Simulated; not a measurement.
# N on a two-dimensional sheet of SnO of the puckered type: a line through an energy map, part 4 of 4

One line of a two-coordinate grid on N on a two-dimensional sheet of SnO of the puckered type (4 atoms of substrate and one adsorbate in a 1 × 1 cell): position of N5 along the diagonal of the surface cell, from above Sn1 is varied, at height of N5 above the plane of Sn1 = 2.65 Å.

DFT PBE+D3(BJ), scalar-relativistic, plane waves, PAW.

### Step 9. The run at (3.89 Å, 2.65 Å)

The input, input.yaml:

```yaml
crystal:
  lattice:
    - [3.935969795, 0.0, 0.0]
    - [0.0, 3.3768435155, 0.0]
    - [0.0, 0.0, 19.664022116]
  atoms:
    - { symbol: Sn, position: [0.1287884791, 0.25, 0.3388941528] }
    - { symbol: Sn, position: [0.6287884791, 0.75, 0.2034171837] }
    - { symbol: O, position: [0.4312115209, 0.75, 0.3050244387] }
    - { symbol: O, position: [0.9312115209, 0.25, 0.2372868979] }
    - { symbol: "N", position: [0.8787884791, 1.0, 0.4736580371], spin: 3.0 }
basis:
  ecutwfc: 420
kpoints:
  mp_grid: { grid: [7, 8, 1] }
hamiltonian:
  xc: pbe
  pseudopotentials: { kind: paw, paw: { folder: soft_1 } }
  dispersion: d3bj
scf:
  occupations: { method: gaussian, width: 0.05 }
output:
  forces: true
  eigenvalues: true
  populations: true
magnetization:
  spin_polarized: true
efield:
  axis: 3
  dipole_correction: true
  ramp_width: 0.04
```

The run is started by

```console
$ dft run input.yaml --threads 1 --pin off --max-ram 3072MiB --backend cpu --events-out ev --progress --plain --runs-dir out
```

What it wrote, shortened:

```text
Warning: RAYON_NUM_THREADS=1 ignored (pool sized by the plan → 1); use --threads N
[...]
Pseudopotentials: kind: paw
Pseudopotential: Sn, paw, valence charge 14, recommended cutoff 420 eV (normal), <dir>
Pseudopotential: O, paw, valence charge 6, recommended cutoff 420 eV (normal), <dir>
Pseudopotential: N, paw, valence charge 5, recommended cutoff 420 eV (normal), <dir>
Functional definition: PBE
[...]
Crystal: 5 atoms, lattice volume = 261.358 Å³
[...]
  atom   3  O      0.03703693     0.05125820     0.05155042
  atom   4  O     -0.05134951    -0.01362083    -0.09262847
  atom   5  N     -0.00911275    -0.03896668    -0.09995846
[...]
--- Band table (eV; the first three rows and the last of 58) ---
[...]
--- Löwdin populations: 5 sites ---
  site symbol       q [e]    m [muB]
     0     Sn     13.0671     0.0806
     1     Sn     13.1532     0.0135
     2      O      6.7723     0.0526
     3      O      6.7765     0.0307
     4      N      5.0873     2.8210
  spilling = 0.003188 (of n_electrons = 45.000000)
```

Wall time 70 s (1 thread of Arm Neoverse V2, shared host); peak memory 0.6 GiB.

From the log: gap on the mesh 0.96 eV; ionisation potential 6.33 eV (top face), 5.01 eV (bottom face); electron affinity 5.38 eV (top face), 4.05 eV (bottom face); dipole along +c -0.098 e·Å per cell.

### Step 10. Grid point (4.54 Å, 2.65 Å)

Changes to input.yaml since step 9:

```diff
@@ -10,3 +10,3 @@
     - { symbol: O, position: [0.9312115209, 0.25, 0.2372868979] }
-    - { symbol: "N", position: [0.8787884791, 1.0, 0.4736580371], spin: 3.0 }
+    - { symbol: "N", position: [1.0037884791, 1.125, 0.4736580371], spin: 3.0 }
 basis:
```

The run is started by

```console
$ dft run input.yaml --threads 1 --pin off --max-ram 3072MiB --backend cpu --events-out ev --progress --plain --runs-dir out
```

What it wrote:

```text
Warning: RAYON_NUM_THREADS=1 ignored (pool sized by the plan → 1); use --threads N
[... 10 set-up lines as earlier in the session ...]
Crystal: 5 atoms, lattice volume = 261.358 Å³
Basis set: ecut = 420 eV, 5139 PW (Γ), exchange–correlation on 54×48×270 points (8 copies of the dense FFT grid, shifted against one another)
Bands: 29, of which v1, the nominal top of the filled ones, is band 23 counted from 1 (22 counted from 0)
Symmetry: 1 space group operations
k-points: 29 of 56 (time reversal used)
[... 7 set-up lines as earlier in the session ...]
Initial density: superposition of atomic densities (neutral atoms: chi_scale 0, normalization atom)
Starting moments: Σ|m| = 3 μB on 1 of 5 sites
[... 2 set-up lines as earlier in the session ...]
SCF iter   1: F=—  HF=-13566.664214 eV  |F-HF|=—  |Δ(HF+E_count)|=         —  Δρ=3.74e-2 (↑3.74e-2 ↓3.60e-2)  dr2=1.65e1  dr2_m=2.66e-2  M=3.000 μB ∫|m|=3.008 μB  β_m=0.30  ethr=3.10e-3  p=-0.000 e·Å  D=-8.30e-7 V/Å  ΔV_dip=0.00 eV  dr2_dipole=3.61e-3  V_vac-E_F(+/−)=6.37/6.37 eV  ⟨swp⟩=7.6  Hψ=8082  notcnv=0
efield: sawtooth ramp at fractional position 0.8185 (placed from the atoms, in the widest stretch of the axis that holds none; the zero of the levels goes with the place), width 0.0400; the density the first Hamiltonian is built on has a dipole p = -0.000 e·Å; the dipole correction subtracts the counter field D = -8.30e-7 V/Å, which shifts the + side's vacuum level by +0.00 eV against the − side's; the planar-averaged density in the ramp window peaks in size at 1.3e-6 e/Å³
preconditioner: auto → Resta (q_TF=auto, 2.035 Å⁻¹)  ε∞=1.8  [insulator: Δε(μ)=0.794 eV  Ē_g=17.044 eV  σ=0.050 eV  W_gap=1.00  n_scr=36 (ndim 8)  ℏωp=15.4 eV  f_vac=0.583  D(μ)=0.00/eV (n_scr^D=0)  ε∞_Penn≈1.8  vacuum switching on, ρ_ref=2.1e-2 e/Å³]
spin=Collinear: Resta preconditioning applied to the charge; magnetization (m = ρ↑ − ρ↓) channel mixes plain (no charge-response kernel on spin).
SCF iter   2: F=—  HF=-13562.882388 eV  |F-HF|=—  |Δ(HF+E_count)|=    3.78e0  Δρ=1.29e-2 (↑9.24e-3 ↓1.29e-2)  dr2=1.11e0  dr2_m=5.30e-2  M=2.938 μB ∫|m|=2.950 μB  β_m=0.30  ethr=3.10e-3  p=-0.025 e·Å  D=-1.71e-2 V/Å  ΔV_dip=0.34 eV  dr2_dipole=7.91e-2  V_vac-E_F(+/−)=5.60/5.27 eV  ⟨swp⟩=3.9  Hψ=3977  notcnv=0  defer=101  κ⁻¹=1.0e0(r=1)
preconditioner: auto → LDOS  [metal: Δε(μ)=0.016 eV  Ē_g=16.511 eV  σ=0.050 eV  W_gap=0.18  n_scr=36 (ndim 8)  ℏωp=15.4 eV  f_vac=0.589  D(μ)=1.62/eV (n_scr^D=6)]
spin=Collinear: LDOS preconditioning applied to the charge; magnetization (m = ρ↑ − ρ↓) channel mixes plain (no charge-response kernel on spin).
SCF iter   3: F=—  HF=-13562.801539 eV  |F-HF|=—  |Δ(HF+E_count)|=   8.08e-2  Δρ=9.67e-3 (↑6.45e-3 ↓9.67e-3)  dr2=6.26e-1  dr2_m=2.76e-2  M=2.937 μB ∫|m|=2.951 μB  β_m=0.30  ethr=2.47e-3  p=-0.043 e·Å  D=-3.00e-2 V/Å  ΔV_dip=0.59 eV  dr2_dipole=6.46e-2  V_vac-E_F(+/−)=5.63/5.04 eV  ⟨swp⟩=1.8  Hψ=2297  notcnv=0  defer=101  κ⁻¹=7.2e-3(r=2)
SCF iter   4: F=—  HF=-13562.740627 eV  |F-HF|=—  |Δ(HF+E_count)|=   6.09e-2  Δρ=3.35e-3 (↑3.35e-3 ↓2.90e-3)  dr2=1.03e-1  dr2_m=1.01e-2  M=2.999 μB ∫|m|=3.013 μB  β_m=1.00  ethr=1.39e-3  p=-0.093 e·Å  D=-6.43e-2 V/Å  ΔV_dip=1.26 eV  dr2_dipole=1.85e-3  V_vac-E_F(+/−)=5.78/4.51 eV  ⟨swp⟩=3.5  Hψ=2949  notcnv=0  defer=101  κ⁻¹=1.1e-3(r=3)
SCF iter   5: F=—  HF=-13562.741395 eV  |F-HF|=—  |Δ(HF+E_count)|=   7.68e-4  Δρ=1.82e-3 (↑1.82e-3 ↓1.61e-3)  dr2=7.72e-2  dr2_m=1.41e-3  M=3.000 μB ∫|m|=3.020 μB  β_m=1.00  ethr=2.30e-4  p=-0.093 e·Å  D=-6.43e-2 V/Å  ΔV_dip=1.26 eV  dr2_dipole=1.01e-2  V_vac-E_F(+/−)=5.77/4.51 eV  ⟨swp⟩=3.2  Hψ=3078  notcnv=0  defer=101  κ⁻¹=9.9e-4(r=4)
SCF iter   6: F=—  HF=-13562.733798 eV  |F-HF|=—  |Δ(HF+E_count)|=   7.60e-3  Δρ=1.55e-3 (↑1.55e-3 ↓7.78e-4)  dr2=3.98e-2  dr2_m=7.53e-4  M=3.000 μB ∫|m|=3.022 μB  β_m=1.00  ethr=1.72e-4  p=-0.102 e·Å  D=-7.07e-2 V/Å  ΔV_dip=1.39 eV  dr2_dipole=6.16e-3  V_vac-E_F(+/−)=5.84/4.45 eV  ⟨swp⟩=2.1  Hψ=1920  notcnv=0  defer=102  κ⁻¹=4.0e-5(r=5)
SCF iter   7: F=—  HF=-13562.727071 eV  |F-HF|=—  |Δ(HF+E_count)|=   6.73e-3  Δρ=8.88e-4 (↑8.88e-4 ↓7.72e-4)  dr2=3.48e-3  dr2_m=9.56e-4  M=3.000 μB ∫|m|=3.024 μB  β_m=1.00  ethr=8.85e-5  p=-0.119 e·Å  D=-8.23e-2 V/Å  ΔV_dip=1.62 eV  dr2_dipole=1.24e-4  V_vac-E_F(+/−)=5.98/4.36 eV  ⟨swp⟩=2.3  Hψ=1954  notcnv=0  defer=103  κ⁻¹=8.1e-6(r=6)
SCF iter   8: F=—  HF=-13562.727656 eV  |F-HF|=—  |Δ(HF+E_count)|=   5.85e-4  Δρ=4.20e-4 (↑3.03e-4 ↓4.20e-4)  dr2=9.01e-4  dr2_m=1.38e-4  M=3.000 μB ∫|m|=3.023 μB  β_m=1.00  ethr=7.74e-6  p=-0.119 e·Å  D=-8.25e-2 V/Å  ΔV_dip=1.62 eV  dr2_dipole=1.11e-5  V_vac-E_F(+/−)=5.99/4.37 eV  ⟨swp⟩=2.0  Hψ=2584  notcnv=0  defer=102  κ⁻¹=3.7e-6(r=7)
SCF iter   9: F=—  HF=-13562.727495 eV  |F-HF|=—  |Δ(HF+E_count)|=   1.61e-4  Δρ=1.00e-4 (↑9.77e-5 ↓1.00e-4)  dr2=6.30e-5  dr2_m=2.99e-6  M=3.000 μB ∫|m|=3.023 μB  β_m=1.20  ethr=2.00e-6  p=-0.118 e·Å  D=-8.18e-2 V/Å  ΔV_dip=1.61 eV  dr2_dipole=3.25e-6  V_vac-E_F(+/−)=5.97/4.37 eV  ⟨swp⟩=2.0  Hψ=2198  notcnv=0  defer=102
Mixer restart at iter 9: flushing history
spin-set hold released at iteration 9 (site moments contracting): the magnetisation degrees of freedom join the quasi-Newton model from the next iteration; the mixer history was flushed
SCF iter  10: F=—  HF=-13562.727536 eV  |F-HF|=—  |Δ(HF+E_count)|=   4.13e-5  Δρ=6.31e-5 (↑6.02e-5 ↓6.31e-5)  dr2=2.73e-5  dr2_m=8.26e-8  M=3.000 μB ∫|m|=3.023 μB  β_m=0.62  ethr=1.40e-7  p=-0.118 e·Å  D=-8.15e-2 V/Å  ΔV_dip=1.60 eV  dr2_dipole=8.74e-7  V_vac-E_F(+/−)=5.97/4.37 eV  ⟨swp⟩=2.0  Hψ=1893  notcnv=0  defer=102
density mixer auto → msr1: a metal under ldos (density of states about μ 0.26 of a free-electron gas's, 36 screened modes)
SCF iter  11: F=—  HF=-13562.727544 eV  |F-HF|=—  |Δ(HF+E_count)|=   7.79e-6  Δρ=4.83e-5 (↑3.62e-5 ↓4.83e-5)  dr2=6.37e-6  dr2_m=3.81e-6  M=3.000 μB ∫|m|=3.023 μB  β_m=0.70  ethr=6.07e-8  p=-0.117 e·Å  D=-8.13e-2 V/Å  ΔV_dip=1.60 eV  dr2_dipole=1.17e-7  V_vac-E_F(+/−)=5.97/4.37 eV  ⟨swp⟩=2.1  Hψ=2243  notcnv=0  defer=102
SCF iter  12: F=—  HF=-13562.727552 eV  |F-HF|=—  |Δ(HF+E_count)|=   8.19e-6  Δρ=2.70e-5 (↑2.70e-5 ↓2.63e-5)  dr2=9.04e-6  dr2_m=7.36e-7  M=3.000 μB ∫|m|=3.023 μB  β_m=0.60  ethr=1.42e-8  p=-0.117 e·Å  D=-8.09e-2 V/Å  ΔV_dip=1.59 eV  dr2_dipole=1.93e-6  V_vac-E_F(+/−)=5.97/4.38 eV  ⟨swp⟩=2.1  Hψ=2875  notcnv=0  defer=102
SCF iter  13: F=—  HF=-13562.727552 eV  |F-HF|=—  |Δ(HF+E_count)|=   4.79e-7  Δρ=9.46e-6 (↑6.31e-6 ↓9.46e-6)  dr2=5.09e-7  dr2_m=6.08e-8  M=3.000 μB ∫|m|=3.023 μB  β_m=0.58  ethr=1.42e-8  p=-0.117 e·Å  D=-8.13e-2 V/Å  ΔV_dip=1.60 eV  dr2_dipole=2.39e-11  V_vac-E_F(+/−)=5.97/4.37 eV  ⟨swp⟩=2.2  Hψ=2542  notcnv=0  defer=102
iter 14 met the thresholds in force, and the SCF goes on: an eigenvalue changes by 4.75 meV, over its tolerance of 0.50 meV (output.eigenvalues, Limitations)
SCF iter  14: F=-13562.727552 eV  HF=-13562.727552 eV  |F-HF|=7.41e-8  |Δ(HF+E_count)|=   1.71e-8  Δρ=2.99e-6 (↑2.99e-6 ↓1.85e-6)  dr2=6.09e-8  dr2_m=4.22e-9  M=3.000 μB ∫|m|=3.023 μB  β_m=0.55  ethr=2.22e-10  p=-0.117 e·Å  D=-8.13e-2 V/Å  ΔV_dip=1.60 eV  dr2_dipole=1.51e-9  V_vac-E_F(+/−)=5.97/4.37 eV  ⟨swp⟩=13.2  Hψ=9472  notcnv=0
iter 15 met the thresholds in force, and the SCF goes on: an eigenvalue changes by 3.08 meV, over its tolerance of 0.50 meV (output.eigenvalues, Limitations)
SCF iter  15: F=-13562.727552 eV  HF=-13562.727552 eV  |F-HF|=4.18e-8  |Δ(HF+E_count)|=   6.72e-8  Δρ=9.91e-7 (↑8.23e-7 ↓9.91e-7)  dr2=4.35e-9  dr2_m=1.04e-9  M=3.000 μB ∫|m|=3.023 μB  β_m=1.00  ethr=1.35e-10  p=-0.117 e·Å  D=-8.13e-2 V/Å  ΔV_dip=1.60 eV  dr2_dipole=4.77e-10  V_vac-E_F(+/−)=5.97/4.37 eV  ⟨swp⟩=4.7  Hψ=6280  notcnv=0
Mixer restart at iter 15: flushing history
SCF iter  16: F=-13562.727552 eV  HF=-13562.727552 eV  |F-HF|=8.15e-8  |Δ(HF+E_count)|=   5.84e-8  Δρ=2.04e-6 (↑1.85e-6 ↓2.04e-6)  dr2=7.01e-8  dr2_m=5.82e-10  M=3.000 μB ∫|m|=3.023 μB  ethr=9.66e-12  p=-0.117 e·Å  D=-8.13e-2 V/Å  ΔV_dip=1.60 eV  dr2_dipole=1.62e-8  V_vac-E_F(+/−)=5.97/4.37 eV  ⟨swp⟩=4.0  Hψ=6316  notcnv=0
SCF 1 converged in 16 iterations: F = -13562.727552 eV  dr2 = 7.01e-8
SCF converged after 16 iterations
an eigenvalue changed by more than its tolerance at an iteration that met the thresholds in force, so the SCF went on 2 times, its first undamped step at iteration 15: the last check found none over its tolerance
Magnetization: 3.0000 μB (24.0000 up, 21.0000 down)
Absolute magnetization: 3.0214 μB (∫|ρ↑−ρ↓|, with the PAW one-centre terms)
Spin contamination: 0.0059 ħ² per cell (⟨S²⟩ above its minimum at these occupations)
Per-site moments (μB) at R_I (Å): [(0.043263420066423655, 0.8844045710257744), (0.002549744999733599, 0.8844045717816779), (0.0621453068260651, 0.8844045717816779), (0.04694433115544721, 0.8844045710257744), (2.4377530703154315, 1.1253566488081628)]
Free energy (F): -13562.727552 eV
Harris-Foulkes:  -13562.727552 eV  (|F-HF|=8.15e-8)
Internal energy: -13562.727552 eV  (E = F + TS)
E sigma→0 (E₀):  -13562.727552 eV
Fermi energy:    -0.860933 eV
Dipole field:    D = -0.081162 V/Å  (p = -0.117226 e·Å, saw-weighted, corrected)
Work function:   Φ+ = 5.9677 eV   Φ− = 4.3716 eV
Levels:          The Fermi level and band energies are counted from a zero that moves with the ramp; work functions are not
--- Per-component energies (eV) ---
  E_band       = -632.616599
  E_kinetic    = 787.124842
  E_local      = -25694.791519  (includes V_loc(G=0)·N_el)
  E_nonlocal   = 433.865898
  E_hartree    = 12503.489280
  E_xc         = -449.624638
  E_vxc        = -411.570259  (∫ρ·V_xc dr)
  E_paw        = -9190.113964  (= ΣΔE_a)
  E_vpaw       = -750.992999  (= ΣTr[D̂ρ^β])
  E_aug_tail   = 0.002778  (compensation charges beyond the density's cutoff)
  E_efield     = 0.004757  (sawtooth field / dipole correction)
  E_vefield    = -3.213822  (∫n·V_field dr)
  E_ewald      = 8047.994097
  E_disp       = -0.679084  (pairwise vdW)
  E_smearing   = -0.000000  (= −TS)
  E_closure    = 0.000000  (closes the sum)
  Σ components = -13562.727552   (vs F -13562.727552, Δ=0.00e0)
--- Forces (eV/Å), atoms counted from 1 ---
  atom   1  Sn     0.01599005     0.01176828     0.03736249
  atom   2  Sn     0.02086066     0.00419676    -0.02444324
  atom   3  O      0.05179845     0.05907746     0.13411231
  atom   4  O     -0.09061652    -0.01685126    -0.18709707
  atom   5  N      0.00195436    -0.05820615     0.04010867
  max |Σ_I F_I| component: 4.32e-5 eV/Å
--- Band table (eV; the first three rows and the last of 58) ---
  k-point 0 ↑: bands = ["-22.4567", "-22.1488", "-22.0776", "-22.0540", "-22.0020", "-21.9905", "-21.9658", "-21.9540", "-21.9021", "-21.8882", "-20.1235", "-18.3154", "-15.1069", "-8.8542", "-6.2397", "-5.6077", "-5.2115", "-5.0595", "-3.9239", "-3.6062", "-3.3338", "-3.1442", "-2.9205", "-1.5423", "1.7716", "2.4921", "3.5885", "3.9776", "4.1597"]
  k-point 1 ↑: bands = ["-22.4506", "-22.1390", "-22.0866", "-22.0657", "-22.0137", "-21.9910", "-21.9665", "-21.9561", "-21.9092", "-21.8990", "-19.9798", "-18.3058", "-15.0785", "-8.8552", "-6.3685", "-5.7429", "-5.3854", "-4.9410", "-3.9016", "-3.5515", "-3.3113", "-3.1297", "-3.0435", "-1.5073", "1.9830", "2.7360", "3.7016", "4.1501", "4.1960"]
  k-point 2 ↑: bands = ["-22.4437", "-22.2224", "-22.0716", "-22.0372", "-22.0268", "-21.9984", "-21.9737", "-21.9500", "-21.9330", "-21.8900", "-19.6148", "-18.3159", "-15.0087", "-8.8672", "-7.0574", "-5.6479", "-5.6063", "-4.6449", "-3.8213", "-3.5930", "-3.5102", "-3.2575", "-2.7713", "-1.4204", "2.0963", "2.8029", "3.3185", "3.8563", "4.7423"]
  k-point 28 ↓: bands = ["-22.3409", "-22.2741", "-22.0398", "-22.0326", "-22.0075", "-21.9973", "-21.9289", "-21.9156", "-21.9022", "-21.8945", "-19.1805", "-18.8075", "-11.0040", "-8.3367", "-7.8741", "-5.2399", "-4.9448", "-4.0613", "-3.8688", "-2.6571", "-2.4774", "-0.3626", "0.4785", "1.0605", "1.2405", "1.7471", "3.6942", "5.0640", "5.3833"]
--- Löwdin populations: 5 sites ---
  site symbol       q [e]    m [muB]
     0     Sn     13.0366     0.1151
     1     Sn     13.1529     0.0205
     2      O      6.7721     0.0611
     3      O      6.7768     0.0483
     4      N      5.1145     2.7512
  spilling = 0.003272 (of n_electrons = 45.000000)
```

Wall time 82 s (1 thread of Arm Neoverse V2, shared host); peak memory 0.6 GiB.

From the log: gap on the mesh 0.45 eV (a mesh can miss band crossings, so it may be none); dipole along +c -0.117 e·Å per cell.

### Step 11. What came out

The summary covers parts 1 to 4.

```
position of N5 along the diagonal of the surface cell, from above Sn1 (Å)  step  energy (eV)  slope (eV per Å)  band gap on the k-mesh (eV)  dipole moment (e·Å)
                                                                     0.00     3         0.05            −0.057                         0.25               −0.123
                                                                     0.65     4        0.007            −0.054                         0.57               −0.113
                                                                     1.30     5         0.00             0.028                         1.04               −0.088
                                                                     1.94     6        0.024             0.030                         1.11               −0.066
                                                                     2.59     7        0.030            −0.007                         1.16               −0.062
                                                                     3.24     8        0.023            −0.009                         1.30               −0.075
                                                                     3.89     9        0.029             0.032                         0.96               −0.098
                                                                     4.54    10         0.06             0.036                         0.45               −0.117
```

Energies count from the lowest point of the line. Slopes come from the forces (and the stress, where the cell changes), not from differences of energies.

Along the line the energy is lowest at 1.30 Å. The line crosses 2 dips; the next, at 3.24 Å, lies 0.023 eV higher. The highest point computed, at 4.54 Å, lies 0.06 eV above the lowest. This is one cut through a surface in two coordinates; the map's lowest point lies off it. Between some neighbouring points the energy changes steeply, from close contacts of the rigid frames or a change of state; the map doesn't tell which. The host is rigid and the atom is kept to this plane, so wells and barriers of the map are not those of diffusion. The gap on the mesh closes on part of the grid.

The gaps are Kohn-Sham values of a semilocal functional, not quasiparticle or optical gaps. Such gaps usually fall short of the measured ones. Spin-orbit coupling is left out, though the cell holds Sn; it can move the gap.
